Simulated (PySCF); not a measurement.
# C₂H₆SeSi₂: core binding energies at several levels of theory, part 3 of 4

PySCF 2.14.0. Atoms count from 0.

### 7 Core holes by ΔSCF: HF, X2C

Job settings and geometry (Å):

```
{"job": {"kind": "xps", "xc": "HF"}, "charge": 0, "multiplicity": 1}
C      1.694174    -1.798642     0.472996
C      1.519119    -0.613419     0.257697
Si     1.176294     1.154068    -0.074022
Se    -0.663054     1.362313    -1.409935
Si    -1.978674    -0.015856    -0.141079
H      1.855037    -2.845516     0.659610
H      0.962686     1.843088     1.230571
H      2.310991     1.776055    -0.809901
H     -3.385526     0.301878    -0.520093
H     -1.692931    -1.451990    -0.421134
H     -1.759828     0.262472     1.309576
```

With the program's defaults for keys left out, this is: delta-SCF UKS HF, pcX-2 on the ionised atom, pcseg-1 elsewhere, spin-free X2C.

Output:

```text
ground state, core basis on atom 0 (C), 152 functions
  cycle   1  E = -3079.68471698  |g| = 4.07e-01
  cycle   2  E = -3079.75143208  |g| = 1.32e-01
  cycle   3  E = -3079.75846239  |g| = 4.61e-02
  cycle   4  E = -3079.75939548  |g| = 1.31e-02
  cycle   5  E = -3079.75944571  |g| = 4.81e-03
  cycle   6  E = -3079.75945419  |g| = 9.45e-04
  cycle   7  E = -3079.75945510  |g| = 3.13e-04
  E(ground) = -3079.75945510 Eh
hole in C 1s of atom 0
  cycle   1  E = -3068.49657097  |g| = 1.49e+00
  cycle   2  E = -3068.73229489  |g| = 9.78e-01
  cycle   3  E = -3069.05099061  |g| = 2.10e-01
  cycle   4  E = -3069.07065317  |g| = 5.88e-02
  cycle   5  E = -3069.07334811  |g| = 2.83e-02
  cycle   6  E = -3069.07569265  |g| = 2.56e-02
  cycle   7  E = -3069.07880833  |g| = 2.34e-02
  cycle   8  E = -3069.08541826  |g| = 1.60e-02
  cycle   9  E = -3069.08615913  |g| = 2.84e-03
  cycle  10  E = -3069.08617722  |g| = 1.47e-03
  cycle  11  E = -3069.08617573  |g| = 1.33e-03
  cycle  12  E = -3069.08618304  |g| = 3.99e-04
  E(ion) = -3069.08618304 Eh   <S^2> = 1.2380   hole on atom = 1.000   binding energy = 290.435 eV
ground state, core basis on atom 1 (C), 152 functions
  cycle   1  E = -3079.76128209  |g| = 2.78e-02
  cycle   2  E = -3079.76136203  |g| = 9.60e-03
  cycle   3  E = -3079.76137860  |g| = 5.93e-03
  cycle   4  E = -3079.76138716  |g| = 3.52e-04
  E(ground) = -3079.76138716 Eh
hole in C 1s of atom 1
  cycle   1  E = -3068.52310282  |g| = 1.49e+00
  cycle   2  E = -3068.73237398  |g| = 9.91e-01
  cycle   3  E = -3069.06598788  |g| = 2.31e-01
  cycle   4  E = -3069.08894795  |g| = 5.13e-02
  cycle   5  E = -3069.09120176  |g| = 2.68e-02
  cycle   6  E = -3069.09344663  |g| = 2.49e-02
  cycle   7  E = -3069.09702999  |g| = 2.27e-02
  cycle   8  E = -3069.10396307  |g| = 1.60e-02
  cycle   9  E = -3069.10404479  |g| = 5.08e-03
  cycle  10  E = -3069.10415802  |g| = 2.51e-03
  cycle  11  E = -3069.10415654  |g| = 2.21e-03
  cycle  12  E = -3069.10417744  |g| = 7.00e-04
  cycle  13  E = -3069.10417968  |g| = 1.09e-04
  E(ion) = -3069.10417968 Eh   <S^2> = 1.2437   hole on atom = 1.000   binding energy = 289.997 eV
ground state, core basis on atom 2 (Si), 163 functions
  cycle   1  E = -3079.82501259  |g| = 7.32e-02
  cycle   2  E = -3079.82522665  |g| = 8.33e-03
  cycle   3  E = -3079.82524057  |g| = 3.25e-03
  cycle   4  E = -3079.82524331  |g| = 1.10e-03
  cycle   5  E = -3079.82524374  |g| = 4.57e-04
  E(ground) = -3079.82524374 Eh
hole in Si 1s of atom 2
  cycle   1  E = -3010.83689302  |g| = 4.32e+00
  cycle   2  E = -3011.72811583  |g| = 1.07e+00
  cycle   3  E = -3011.87552320  |g| = 2.12e-01
  cycle   4  E = -3011.89496233  |g| = 9.41e-02
  cycle   5  E = -3011.89970915  |g| = 1.46e-02
  cycle   6  E = -3011.89987289  |g| = 4.96e-03
  cycle   7  E = -3011.89992688  |g| = 2.28e-03
  cycle   8  E = -3011.89994417  |g| = 1.24e-03
  cycle   9  E = -3011.89995095  |g| = 8.91e-04
  cycle  10  E = -3011.89995560  |g| = 7.45e-04
  cycle  11  E = -3011.89995828  |g| = 7.10e-04
  cycle  12  E = -3011.89996273  |g| = 6.69e-04
  cycle  13  E = -3011.89997458  |g| = 5.63e-04
  cycle  14  E = -3011.89998739  |g| = 4.08e-04
  E(ion) = -3011.89998739 Eh   <S^2> = 0.7598   hole on atom = 1.000   binding energy = 1848.340 eV
hole in Si 2p of atom 2
  cycle   1  E = -3075.55253755  |g| = 1.21e+00
  cycle   2  E = -3075.80419998  |g| = 4.90e-01
  cycle   3  E = -3075.87711618  |g| = 1.18e-01
  cycle   4  E = -3075.88422063  |g| = 3.64e-02
  cycle   5  E = -3075.88507406  |g| = 1.07e-02
  cycle   6  E = -3075.88520732  |g| = 5.06e-03
  cycle   7  E = -3075.88527564  |g| = 2.14e-03
  cycle   8  E = -3075.88528982  |g| = 1.03e-03
  cycle   9  E = -3075.88529375  |g| = 6.70e-04
  cycle  10  E = -3075.88529578  |g| = 5.76e-04
  cycle  11  E = -3075.88529723  |g| = 5.52e-04
  cycle  12  E = -3075.88530024  |g| = 5.17e-04
  cycle  13  E = -3075.88530687  |g| = 4.45e-04
  E(ion) = -3075.88530687 Eh   <S^2> = 0.7621   hole on atom = 1.002   binding energy = 107.211 eV
  2p3/2 = 107.026 eV   2p1/2 = 107.621 eV
ground state, core basis on atom 4 (Si), 163 functions
  cycle   1  E = -3079.82287935  |g| = 7.27e-02
  cycle   2  E = -3079.82307957  |g| = 6.88e-03
  cycle   3  E = -3079.82309072  |g| = 1.82e-03
  cycle   4  E = -3079.82309204  |g| = 7.31e-04
  cycle   5  E = -3079.82309231  |g| = 3.05e-04
  E(ground) = -3079.82309231 Eh
hole in Si 1s of atom 4
  cycle   1  E = -3010.85149214  |g| = 4.32e+00
  cycle   2  E = -3011.77686743  |g| = 1.04e+00
  cycle   3  E = -3011.90576747  |g| = 1.24e-01
  cycle   4  E = -3011.91271201  |g| = 3.57e-02
  cycle   5  E = -3011.91352944  |g| = 7.40e-03
  cycle   6  E = -3011.91361033  |g| = 4.80e-03
  cycle   7  E = -3011.91363952  |g| = 2.31e-03
  cycle   8  E = -3011.91365551  |g| = 1.09e-03
  cycle   9  E = -3011.91365979  |g| = 5.85e-04
  cycle  10  E = -3011.91366117  |g| = 2.13e-04
  E(ion) = -3011.91366117 Eh   <S^2> = 0.7561   hole on atom = 1.000   binding energy = 1847.910 eV
hole in Si 2p of atom 4
  cycle   1  E = -3075.56507742  |g| = 1.20e+00
  cycle   2  E = -3075.84327228  |g| = 4.39e-01
  cycle   3  E = -3075.89340734  |g| = 4.95e-02
  cycle   4  E = -3075.89509844  |g| = 1.98e-02
  cycle   5  E = -3075.89548702  |g| = 8.34e-03
  cycle   6  E = -3075.89562958  |g| = 5.90e-03
  cycle   7  E = -3075.89571336  |g| = 2.90e-03
  cycle   8  E = -3075.89574749  |g| = 1.27e-03
  cycle   9  E = -3075.89575434  |g| = 4.98e-04
  E(ion) = -3075.89575434 Eh   <S^2> = 0.7705   hole on atom = 1.002   binding energy = 106.868 eV
  2p3/2 = 106.655 eV   2p1/2 = 107.249 eV
```

Wall time 42 s (1 thread of Arm Neoverse V1, shared host); peak memory 0.73 GiB.

Binding energies by hole, beside the orbital energy of the ground state; the difference holds orbital relaxation and, for a density functional, its self-interaction error:

```tsv
hole	stands for	environment	ΔSCF (eV; 2p as the shell's mean)	−ε (eV)	⟨S²⟩
C1s on C0	C0	terminal alkyne carbon	290.43 (doubtful)	306.5	1.238
C1s on C1	C1	alkyne carbon	290.00 (doubtful)	305.8	1.244
Si1s on Si2	Si2	silicon bonded to C, Se, 2 H	1848.34	1877.3	0.760
Si2p on Si2	Si2	silicon bonded to C, Se, 2 H	107.22	116.3	0.762
Si1s on Si4	Si4	silicon bonded to Se, 3 H	1847.91	1876.8	0.756
Si2p on Si4	Si4	silicon bonded to Se, 3 H	106.85	115.9	0.771
```

Doubtful: the ion did not converge, its hole moved, or its ⟨S²⟩ is well above 0.75.

With the spin-orbit splitting: Si2 2p3/2 107.03, 2p1/2 107.62 eV; Si4 2p3/2 106.66, 2p1/2 107.25 eV. The table gives each 2p level as the mean over the whole 2p shell (two parts 2p3/2, one part 2p1/2), which differs a little from the single hole in the log.

### 8 Core-electron binding energies: SCAN, X2C

Settings changed since step 7:

```diff
@@ -1,2 +1,2 @@
-{"job": {"kind": "xps", "xc": "HF"}, "charge": 0, "multiplicity": 1}
+{"job": {"kind": "xps", "basis": "pcX-1"}, "charge": 0, "multiplicity": 1}
 C      1.694174    -1.798642     0.472996
```

Level: delta-SCF UKS SCAN, pcX-1 on the ionised atom, pcseg-1 elsewhere, spin-free X2C.

Output:

```text
ground state, core basis on atom 0 (C), 131 functions
  cycle   1  E = -3083.21655333  |g| = 4.37e-01
  cycle   2  E = -3083.17909217  |g| = 5.47e-01
  cycle   3  E = -3083.26381774  |g| = 1.75e-01
  cycle   4  E = -3083.27111606  |g| = 6.57e-02
  cycle   5  E = -3083.27226390  |g| = 1.59e-02
  cycle   6  E = -3083.27235500  |g| = 3.64e-03
  cycle   7  E = -3083.27236326  |g| = 1.03e-03
  cycle   8  E = -3083.27236046  |g| = 3.12e-04
  E(ground) = -3083.34621658 Eh
hole in C 1s of atom 0
  cycle   1  E = -3072.00899576  |g| = 1.50e+00
  cycle   2  E = -3067.90772435  |g| = 2.53e+00
  cycle   3  E = -3071.91151168  |g| = 9.62e-01
  cycle   4  E = -3072.33729207  |g| = 7.11e-01
  cycle   5  E = -3072.52249314  |g| = 3.59e-01
  cycle   6  E = -3072.58617824  |g| = 7.76e-02
  cycle   7  E = -3072.58991956  |g| = 2.94e-02
  cycle   8  E = -3072.59074781  |g| = 1.26e-02
  cycle   9  E = -3072.59099427  |g| = 7.29e-03
  cycle  10  E = -3072.59113779  |g| = 4.42e-03
  cycle  11  E = -3072.59118844  |g| = 2.45e-03
  cycle  12  E = -3072.59119594  |g| = 1.04e-03
  cycle  13  E = -3072.59119696  |g| = 3.45e-04
  E(ion) = -3072.66404333 Eh   <S^2> = 0.8474   hole on atom = 1.000   binding energy = 290.677 eV
ground state, core basis on atom 1 (C), 131 functions
  cycle   1  E = -3083.26994108  |g| = 6.67e-02
  cycle   2  E = -3083.26143925  |g| = 1.89e-01
  cycle   3  E = -3083.27096702  |g| = 1.02e-02
  cycle   4  E = -3083.27099638  |g| = 4.08e-03
  cycle   5  E = -3083.27100441  |g| = 7.88e-04
  cycle   6  E = -3083.27100490  |g| = 2.02e-04
  E(ground) = -3083.34499130 Eh
hole in C 1s of atom 1
  cycle   1  E = -3072.02199157  |g| = 1.51e+00
  cycle   2  E = -3067.57016989  |g| = 2.64e+00
  cycle   3  E = -3071.90568307  |g| = 9.22e-01
  cycle   4  E = -3072.35932213  |g| = 7.03e-01
  cycle   5  E = -3072.54638550  |g| = 3.13e-01
  cycle   6  E = -3072.59014808  |g| = 9.43e-02
  cycle   7  E = -3072.59628781  |g| = 2.36e-02
  cycle   8  E = -3072.59709421  |g| = 1.26e-02
  cycle   9  E = -3072.59744476  |g| = 8.04e-03
  cycle  10  E = -3072.59767092  |g| = 5.24e-03
  cycle  11  E = -3072.59772767  |g| = 2.63e-03
  cycle  12  E = -3072.59773889  |g| = 1.22e-03
  cycle  13  E = -3072.59773796  |g| = 3.87e-04
  E(ion) = -3072.67035436 Eh   <S^2> = 0.8655   hole on atom = 1.000   binding energy = 290.472 eV
ground state, core basis on atom 2 (Si), 143 functions
  cycle   1  E = -3083.36683128  |g| = 1.85e-01
  cycle   2  E = -3083.36366207  |g| = 1.20e-01
  cycle   3  E = -3083.35691493  |g| = 1.95e-01
  cycle   4  E = -3083.36738506  |g| = 1.33e-02
  cycle   5  E = -3083.36742848  |g| = 4.37e-03
  cycle   6  E = -3083.36743124  |g| = 5.39e-04
  cycle   7  E = -3083.36743646  |g| = 3.34e-04
  E(ground) = -3083.39868341 Eh
hole in Si 1s of atom 2
  cycle   1  E = -3014.40089332  |g| = 4.35e+00
  cycle   2  E = -3013.73074280  |g| = 2.40e+00
  cycle   3  E = -3013.77097543  |g| = 1.54e+00
  cycle   4  E = -3015.16828242  |g| = 7.20e-01
  cycle   5  E = -3015.37933951  |g| = 3.83e-01
  cycle   6  E = -3015.46341550  |g| = 8.52e-02
  cycle   7  E = -3015.46795681  |g| = 3.60e-02
  cycle   8  E = -3015.46890957  |g| = 8.89e-03
  cycle   9  E = -3015.46896372  |g| = 1.83e-03
  cycle  10  E = -3015.46896468  |g| = 7.77e-04
  cycle  11  E = -3015.46896624  |g| = 3.46e-04
  E(ion) = -3015.50904252 Eh   <S^2> = 0.7527   hole on atom = 1.000   binding energy = 1847.371 eV
hole in Si 2p of atom 2
  cycle   1  E = -3079.05834130  |g| = 1.23e+00
  cycle   2  E = -3078.35052914  |g| = 1.46e+00
  cycle   3  E = -3079.00970801  |g| = 7.80e-01
  cycle   4  E = -3079.34666430  |g| = 2.90e-01
  cycle   5  E = -3079.38070644  |g| = 1.39e-01
  cycle   6  E = -3079.39301509  |g| = 2.86e-02
  cycle   7  E = -3079.39355745  |g| = 1.01e-02
  cycle   8  E = -3079.39363129  |g| = 2.63e-03
  cycle   9  E = -3079.39363572  |g| = 7.94e-04
  cycle  10  E = -3079.39363732  |g| = 4.20e-04
  E(ion) = -3079.43654660 Eh   <S^2> = 0.7530   hole on atom = 1.003   binding energy = 107.815 eV
  2p3/2 = 107.576 eV   2p1/2 = 108.198 eV
ground state, core basis on atom 4 (Si), 143 functions
  cycle   1  E = -3083.36529321  |g| = 1.84e-01
  cycle   2  E = -3083.36462173  |g| = 6.40e-02
  cycle   3  E = -3083.36097855  |g| = 1.28e-01
  cycle   4  E = -3083.36565034  |g| = 2.09e-02
  cycle   5  E = -3083.36576289  |g| = 5.16e-03
  cycle   6  E = -3083.36577250  |g| = 5.52e-04
  cycle   7  E = -3083.36577230  |g| = 1.59e-04
  E(ground) = -3083.39807340 Eh
hole in Si 1s of atom 4
  cycle   1  E = -3014.41248515  |g| = 4.35e+00
  cycle   2  E = -3014.09988689  |g| = 2.25e+00
  cycle   3  E = -3014.74435400  |g| = 9.60e-01
  cycle   4  E = -3015.36732823  |g| = 3.97e-01
  cycle   5  E = -3015.45275445  |g| = 2.20e-01
  cycle   6  E = -3015.46982408  |g| = 1.43e-01
  cycle   7  E = -3015.48056586  |g| = 4.19e-02
  cycle   8  E = -3015.48174947  |g| = 8.02e-03
  cycle   9  E = -3015.48179442  |g| = 1.58e-03
  cycle  10  E = -3015.48179442  |g| = 8.32e-04
  cycle  11  E = -3015.48179667  |g| = 3.10e-04
  E(ion) = -3015.52253539 Eh   <S^2> = 0.7528   hole on atom = 1.000   binding energy = 1846.987 eV
hole in Si 2p of atom 4
  cycle   1  E = -3079.06917652  |g| = 1.23e+00
  cycle   2  E = -3078.67483038  |g| = 1.24e+00
  cycle   3  E = -3079.28317475  |g| = 3.84e-01
  cycle   4  E = -3079.39056547  |g| = 1.33e-01
  cycle   5  E = -3079.39798793  |g| = 8.96e-02
  cycle   6  E = -3079.40192190  |g| = 4.06e-02
  cycle   7  E = -3079.40285443  |g| = 9.13e-03
  cycle   8  E = -3079.40290842  |g| = 2.01e-03
  cycle   9  E = -3079.40291027  |g| = 5.43e-04
  cycle  10  E = -3079.40290998  |g| = 3.28e-04
  E(ion) = -3079.44677830 Eh   <S^2> = 0.7535   hole on atom = 1.002   binding energy = 107.520 eV
  2p3/2 = 107.264 eV   2p1/2 = 107.887 eV
```

It took 28 s on 1 thread of Arm Neoverse V1, shared host; peak memory 0.5 GiB.

The holes in one table. −ε is the ground-state orbital energy:

```tsv
hole	stands for	environment	ΔSCF (eV; 2p as the shell's mean)	−ε (eV)	⟨S²⟩
C1s on C0	C0	terminal alkyne carbon	290.68	274.1	0.847
C1s on C1	C1	alkyne carbon	290.47 (doubtful)	273.7	0.866
Si1s on Si2	Si2	silicon bonded to C, Se, 2 H	1847.37	1794.5	0.753
Si2p on Si2	Si2	silicon bonded to C, Se, 2 H	107.78	97.3	0.753
Si1s on Si4	Si4	silicon bonded to Se, 3 H	1846.99	1794.1	0.753
Si2p on Si4	Si4	silicon bonded to Se, 3 H	107.47	97.0	0.753
```

Doubtful: the ion did not converge, its hole moved, or its ⟨S²⟩ is well above 0.75.

With the spin-orbit splitting: Si2 2p3/2 107.58, 2p1/2 108.20 eV; Si4 2p3/2 107.26, 2p1/2 107.89 eV. The table gives each 2p level as the mean over the whole 2p shell (two parts 2p3/2, one part 2p1/2), which differs a little from the single hole in the log.

(Continued in part 4 of 4.)
